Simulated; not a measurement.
# CHBClFOS with the probe H2: a probe moved round a molecule

Aim: map the energy of CHBClFOS (SMILES FC1(S)OB1Cl) with the probe H2 over two coordinates, and find its wells, ridges and stiffness.

The runs use an electronic-structure code; RKS B3LYP-D4/def2-SVPD.

## 1. The starting structure

7 atoms, charge 0, spin multiplicity 1.

Atoms are counted from 1 here; the program's logs count them from 0.

Bond lengths: F1–C2 1.366 Å, C2–S3 1.803 Å, C2–O4 1.496 Å, C2–B5 1.522 Å, S3–H7 1.363 Å, O4–B5 1.354 Å, B5–Cl6 1.724 Å. Angles: F1–C2–S3 112.9°, F1–C2–O4 111.1°, F1–C2–B5 120.4°, S3–C2–O4 112.0°, S3–C2–B5 126.4°, O4–C2–B5 53.3°, C2–S3–H7 94.0°, C2–O4–B5 64.3°, C2–B5–O4 62.4°, C2–B5–Cl6 159.5°, O4–B5–Cl6 138.2°.

Geometry (Å):

```mol
CHBClFOS
  3D, bonds by distance, orders not assigned

  7  7  0  0  0  0  0  0  0  0999 V2000
   -1.5881   -0.7352   -0.1842 F   0  0
   -0.3045   -0.3353    0.0553 C   0  0
    0.8963   -1.6621   -0.1617 S   0  0
   -0.1847    0.3135    1.3982 O   0  0
    0.0065    1.1287    0.3338 B   0  0
    0.3426    2.7925    0.0346 Cl  0  0
    0.8933   -1.5702   -1.5216 H   0  0
  1  2  8  0
  2  3  8  0
  2  4  8  0
  2  5  8  0
  3  7  8  0
  4  5  8  0
  5  6  8  0
M  END
```

This geometry comes from a loose relaxation at PBE in a small basis, which is not shown.

## 2. The minimum at this level

The input, input.yaml:

```yaml
crystal:
  periodic: [false, false, false]
  atoms:
    - { symbol: F, position_ang: [-1.588132, -0.735159, -0.18423] }
    - { symbol: C, position_ang: [-0.304534, -0.335267, 0.055295] }
    - { symbol: S, position_ang: [0.896307, -1.662095, -0.161677] }
    - { symbol: O, position_ang: [-0.184696, 0.313522, 1.398159] }
    - { symbol: B, position_ang: [0.006523, 1.128732, 0.33379] }
    - { symbol: Cl, position_ang: [0.342611, 2.792515, 0.034595] }
    - { symbol: H, position_ang: [0.893322, -1.570248, -1.52163] }
basis:
  gaussian: { orbitals: def2-SVPD }
hamiltonian:
  xc: { name: B3LYP }
  dispersion: d4
output:
  forces: true
relax:
  f_tol: 0.003
  max_steps: 120
```

On the command line:

```bash
$ dft run input.yaml --threads 1 --pin off --max-ram 2560MiB --backend cpu --events-out ev --progress --plain --runs-dir out
```

Output:

```text
Warning: RAYON_NUM_THREADS=1 ignored (pool sized by the plan → 1); use --threads N
The last accepted step is kept in <dir> (removed where the run ends without a failure and the disk answers)
Engine: dft, x86_64-unknown-linux-gnu
Functional definition: B3LYP
  parameter a0 = 0.2
  parameter ax = 0.72
  parameter ac = 0.81
  exchange = (1 - a0 - ax)*slater_x + ax*b88_x + a0*exact_x
  correlation = (1 - ac)*vwn_rpa_c + ac*lyp_c
1313 factors; their error is unknown
mean field evaluation 1: about -29837.0734 eV, gradient 4.8e1 eV
mean field evaluation 2: about -29822.3073 eV, gradient 9.9e1 eV
mean field evaluation 4: about -29841.2237 eV, gradient 5.5e0 eV
mean field evaluation 8: about -29841.2731 eV, gradient 2.8e-1 eV
mean field evaluation 16: about -29841.3999 eV, gradient 1.0e-3 eV
mean field -29841.39986966 eV, -1096.6512179825 hartree, gradient 2.6e-5 eV, S^2 0.000000; 0 other end points of the search recorded, 0 dependent functions left out
the calculation of the forces begins
reference -29841.40015311 eV, -1096.6512283994 hartree; 31, 31 occupied and 117, 117 virtual orbitals, 1313 factors
relax step   1: F+E_penalty+E_count = -29841.70514925 eV  Δ(F+E_penalty+E_count) = +0.000e0 eV  max|allowed force component| = 7.840e-1 eV/Å  Δτ_max = 0.0000 Å  (32 SCF iters, accepted)
these checks for a lower state are left out or cut short: starts, cluster_reference, orbital_swaps, neighbouring_geometries, increment
1313 factors; their error is unknown
mean field -29841.40819889 eV, -1096.6515240762 hartree, gradient 1.4e-5 eV, S^2 0.000000; 0 other end points of the search recorded, 0 dependent functions left out
the calculation of the forces begins
reference -29841.40848221 eV, -1096.6515344882 hartree; 31, 31 occupied and 117, 117 virtual orbitals, 1313 factors
relax step   2: F+E_penalty+E_count = -29841.71384576 eV  Δ(F+E_penalty+E_count) = -8.697e-3 eV  max|allowed force component| = 4.071e-1 eV/Å  Δτ_max = 0.0081 Å  (35 SCF iters, accepted)
these checks for a lower state are left out or cut short: starts, cluster_reference, orbital_swaps, neighbouring_geometries, increment
1313 factors; their error is unknown
mean field evaluation 32: about -29841.4101 eV, gradient 8.3e-4 eV
mean field -29841.41012739 eV, -1096.6515949472 hartree, gradient 1.4e-5 eV, S^2 0.000000; 0 other end points of the search recorded, 0 dependent functions left out
the calculation of the forces begins
reference -29841.41041042 eV, -1096.6516053483 hartree; 31, 31 occupied and 117, 117 virtual orbitals, 1313 factors
relax step   3: F+E_penalty+E_count = -29841.71620262 eV  Δ(F+E_penalty+E_count) = -2.357e-3 eV  max|allowed force component| = 7.296e-2 eV/Å  Δτ_max = 0.0130 Å  (35 SCF iters, accepted)
these checks for a lower state are left out or cut short: starts, cluster_reference, orbital_swaps, neighbouring_geometries, increment
1313 factors; their error is unknown
mean field -29841.41058503 eV, -1096.6516117651 hartree, gradient 1.1e-5 eV, S^2 0.000000; 0 other end points of the search recorded, 0 dependent functions left out
the calculation of the forces begins
reference -29841.41086811 eV, -1096.6516221683 hartree; 31, 31 occupied and 117, 117 virtual orbitals, 1313 factors
relax step   4: F+E_penalty+E_count = -29841.71655783 eV  Δ(F+E_penalty+E_count) = -3.552e-4 eV  max|allowed force component| = 2.959e-2 eV/Å  Δτ_max = 0.0049 Å  (34 SCF iters, accepted)
these checks for a lower state are left out or cut short: starts, cluster_reference, orbital_swaps, neighbouring_geometries, increment
1313 factors; their error is unknown
mean field -29841.41064896 eV, -1096.6516141148 hartree, gradient 6.7e-6 eV, S^2 0.000000; 0 other end points of the search recorded, 0 dependent functions left out
the calculation of the forces begins
reference -29841.41093204 eV, -1096.6516245178 hartree; 31, 31 occupied and 117, 117 virtual orbitals, 1313 factors
relax step   5: F+E_penalty+E_count = -29841.71659131 eV  Δ(F+E_penalty+E_count) = -3.348e-5 eV  max|allowed force component| = 1.225e-2 eV/Å  Δτ_max = 0.0007 Å  (26 SCF iters, accepted)
these checks for a lower state are left out or cut short: starts, cluster_reference, orbital_swaps, neighbouring_geometries, increment
1313 factors; their error is unknown
mean field -29841.41069128 eV, -1096.6516156698 hartree, gradient 8.5e-6 eV, S^2 0.000000; 0 other end points of the search recorded, 0 dependent functions left out
the calculation of the forces begins
reference -29841.41097436 eV, -1096.6516260729 hartree; 31, 31 occupied and 117, 117 virtual orbitals, 1313 factors
relax step   6: F+E_penalty+E_count = -29841.71659892 eV  Δ(F+E_penalty+E_count) = -7.611e-6 eV  max|allowed force component| = 1.076e-2 eV/Å  Δτ_max = 0.0007 Å  (27 SCF iters, accepted)
these checks for a lower state are left out or cut short: starts, cluster_reference, orbital_swaps, neighbouring_geometries, increment
1313 factors; their error is unknown
mean field -29841.41067510 eV, -1096.6516150753 hartree, gradient 6.4e-5 eV, S^2 0.000000; 0 other end points of the search recorded, 0 dependent functions left out
the calculation of the forces begins
reference -29841.41095817 eV, -1096.6516254779 hartree; 31, 31 occupied and 117, 117 virtual orbitals, 1313 factors
relax step   7: F+E_penalty+E_count = -29841.71660246 eV  Δ(F+E_penalty+E_count) = -3.539e-6 eV  max|allowed force component| = 9.498e-3 eV/Å  Δτ_max = 0.0005 Å  (23 SCF iters, accepted)
these checks for a lower state are left out or cut short: starts, cluster_reference, orbital_swaps, neighbouring_geometries, increment
1313 factors; their error is unknown
mean field -29841.41068237 eV, -1096.6516153425 hartree, gradient 2.5e-5 eV, S^2 0.000000; 0 other end points of the search recorded, 0 dependent functions left out
the calculation of the forces begins
reference -29841.41096544 eV, -1096.6516257452 hartree; 31, 31 occupied and 117, 117 virtual orbitals, 1313 factors
relax step   8: F+E_penalty+E_count = -29841.71660377 eV  Δ(F+E_penalty+E_count) = -1.318e-6 eV  max|allowed force component| = 6.933e-4 eV/Å  Δτ_max = 0.0002 Å  (22 SCF iters, accepted)
1313 factors; their error is unknown
mean field evaluation 64: about -29837.1307 eV, gradient 4.8e1 eV
mean field -29841.41068237 eV, -1096.6516153425 hartree, gradient 2.5e-5 eV, S^2 0.000000; 1 other end points of the search recorded, 0 dependent functions left out
the calculation of the forces begins
reference -29841.41096544 eV, -1096.6516257452 hartree; 31, 31 occupied and 117, 117 virtual orbitals, 1313 factors
Total energy: -29841.71688685 eV, -1096.6628681494 hartree
Atom 0 at    -1.578920    -0.727188    -0.182711 Å, force     0.000250    -0.000197    -0.000181 eV/Å
Atom 1 at    -0.302838    -0.332358     0.060623 Å, force     0.000041     0.000637     0.000125 eV/Å
Atom 2 at     0.894100    -1.658077    -0.166075 Å, force     0.000257    -0.000693    -0.000416 eV/Å
Atom 3 at    -0.185533     0.310668     1.385655 Å, force    -0.000119     0.000358     0.000247 eV/Å
Atom 4 at     0.003659     1.125671     0.338878 Å, force    -0.000164    -0.000387    -0.000103 eV/Å
Atom 5 at     0.339176     2.786688     0.034425 Å, force     0.000019     0.000052    -0.000004 eV/Å
Atom 6 at     0.891757    -1.573404    -1.516494 Å, force    -0.000284     0.000231     0.000331 eV/Å
Dipole moment:     0.206989     0.154865    -0.311640 e Å
```

It took 30 s on 1 thread of AMD EPYC 9R45 (Zen 5), shared host; peak memory 0.4 GiB.

Along the way:

| step | energy from step 1 (eV) | largest force component (eV/Å) |
| --- | --- | --- |
| 1 | 0.0000 | 0.7840 |
| 2 | -0.0087 | 0.4071 |
| 3 | -0.0111 | 0.0730 |
| 4 | -0.0114 | 0.0296 |
| 5 | -0.0114 | 0.0123 |
| 6 | -0.0114 | 0.0108 |
| 7 | -0.0115 | 0.0095 |
| 8 | -0.0115 | 0.0007 |

Distances of close pairs at the start and the end, largest changes first:

| bond | before (Å) | after (Å) | change (Å) |
| --- | --- | --- | --- |
| C2–O4 | 1.496 | 1.477 | -0.019 |
| O4–B5 | 1.354 | 1.340 | -0.014 |
| S3–H7 | 1.363 | 1.353 | -0.010 |
| F1–C2 | 1.366 | 1.358 | -0.008 |
| C2–B5 | 1.522 | 1.516 | -0.007 |
| C2–S3 | 1.803 | 1.800 | -0.002 |
| B5–Cl6 | 1.724 | 1.722 | -0.002 |

## 3. Reference run: H₂, relaxed

The input, input.yaml:

```yaml
crystal:
  periodic: [false, false, false]
  atoms:
    - { symbol: H, position_ang: [0.0, 0.0, -0.02378] }
    - { symbol: H, position_ang: [0.0, 0.0, 0.74378] }
basis:
  gaussian: { orbitals: def2-SVPD }
hamiltonian:
  xc: { name: B3LYP }
  dispersion: d4
output:
  forces: true
relax:
  f_tol: 0.003
  max_steps: 120
```

On the command line:

```bash
$ dft run input.yaml --threads 1 --pin off --max-ram 2560MiB --backend cpu --events-out ev --progress --plain --runs-dir out
```

Output:

```text
Warning: RAYON_NUM_THREADS=1 ignored (pool sized by the plan → 1); use --threads N
[... 8 set-up lines as earlier in the session ...]
128 factors; their error is unknown
mean field evaluation 1: about -31.8323 eV, gradient 5.1e0 eV
mean field evaluation 2: about -31.9388 eV, gradient 9.9e-1 eV
mean field evaluation 4: about -31.9412 eV, gradient 3.1e-2 eV
mean field evaluation 8: about -31.9412 eV, gradient 3.0e-5 eV
mean field -31.94124274 eV, -1.1738190200 hartree, gradient 3.0e-5 eV, S^2 0.000000; 0 other end points of the search recorded, 0 dependent functions left out
the calculation of the forces begins
reference -31.94134920 eV, -1.1738229324 hartree; 1, 1 occupied and 15, 15 virtual orbitals, 128 factors
relax step   1: F+E_penalty+E_count = -31.94441575 eV  Δ(F+E_penalty+E_count) = +0.000e0 eV  max|allowed force component| = 2.543e-1 eV/Å  Δτ_max = 0.0000 Å  (16 SCF iters, accepted)
these checks for a lower state are left out or cut short: starts, cluster_reference, orbital_swaps, neighbouring_geometries, increment
128 factors; their error is unknown
mean field evaluation 16: about -31.9422 eV, gradient 6.7e-5 eV
mean field -31.94219566 eV, -1.1738540392 hartree, gradient 6.7e-5 eV, S^2 0.000000; 0 other end points of the search recorded, 0 dependent functions left out
the calculation of the forces begins
reference -31.94230177 eV, -1.1738579389 hartree; 1, 1 occupied and 15, 15 virtual orbitals, 128 factors
relax step   2: F+E_penalty+E_count = -31.94535852 eV  Δ(F+E_penalty+E_count) = -9.428e-4 eV  max|allowed force component| = 1.139e-2 eV/Å  Δτ_max = 0.0038 Å  (15 SCF iters, accepted)
these checks for a lower state are left out or cut short: starts, cluster_reference, orbital_swaps, neighbouring_geometries, increment
128 factors; their error is unknown
mean field -31.94219713 eV, -1.1738540932 hartree, gradient 6.4e-6 eV, S^2 0.000000; 0 other end points of the search recorded, 0 dependent functions left out
the calculation of the forces begins
reference -31.94230326 eV, -1.1738579935 hartree; 1, 1 occupied and 15, 15 virtual orbitals, 128 factors
relax step   3: F+E_penalty+E_count = -31.94536036 eV  Δ(F+E_penalty+E_count) = -1.835e-6 eV  max|allowed force component| = 2.763e-5 eV/Å  Δτ_max = 0.0002 Å  (11 SCF iters, accepted)
128 factors; their error is unknown
mean field evaluation 32: about -31.9422 eV, gradient 3.0e-5 eV
mean field -31.94219713 eV, -1.1738540932 hartree, gradient 5.3e-6 eV, S^2 0.000000; 1 other end points of the search recorded, 0 dependent functions left out
the calculation of the forces begins
reference -31.94230326 eV, -1.1738579935 hartree; 1, 1 occupied and 15, 15 virtual orbitals, 128 factors
Total energy: -31.94546649 eV, -1.1739742400 hartree
Atom 0 at    -0.000000    -0.000000    -0.020094 Å, force    -0.000000    -0.000000     0.000028 eV/Å
Atom 1 at     0.000000     0.000000     0.740094 Å, force    -0.000000     0.000000    -0.000028 eV/Å
Dipole moment:    -0.000000     0.000000    -0.000000 e Å
```

Wall time 0.13 s (1 thread of AMD EPYC 9R45 (Zen 5), shared host); peak memory 0.088 GiB.

Step by step:

| step | energy from step 1 (eV) | largest force component (eV/Å) |
| --- | --- | --- |
| 1 | 0.0000 | 0.2543 |
| 2 | -0.0009 | 0.0114 |
| 3 | -0.0009 | 0.0000 |

The bond:

| bond | before (Å) | after (Å) | change (Å) |
| --- | --- | --- | --- |
| H1–H2 | 0.768 | 0.760 | -0.007 |

## 4. Setting up the map

The probe is moved over a plane parallel to the molecule's main plane, 3.70 Å above it (x and y are the axes of that plane, centred on the molecule).

First coordinate, x of the probe's H atom: 15 values from −4.13 Å. Second coordinate, y of the probe's H atom: 11 values from −2.95 Å.

Nothing else is relaxed (molecule and probe rigid, the probe upright with H nearest the plane). Energies count from molecule and probe far apart, each relaxed in its own basis (no counterpoise correction). Points are written as (first, second).

The probe H2 moves over a plane: parallel to the molecule's main plane, 3.70 Å above it. The molecule is turned into the frame of its main axes, as the inputs below show.

Below, 3 of the grid's runs; all are launched alike.

(Continued in part 2 of 2.)
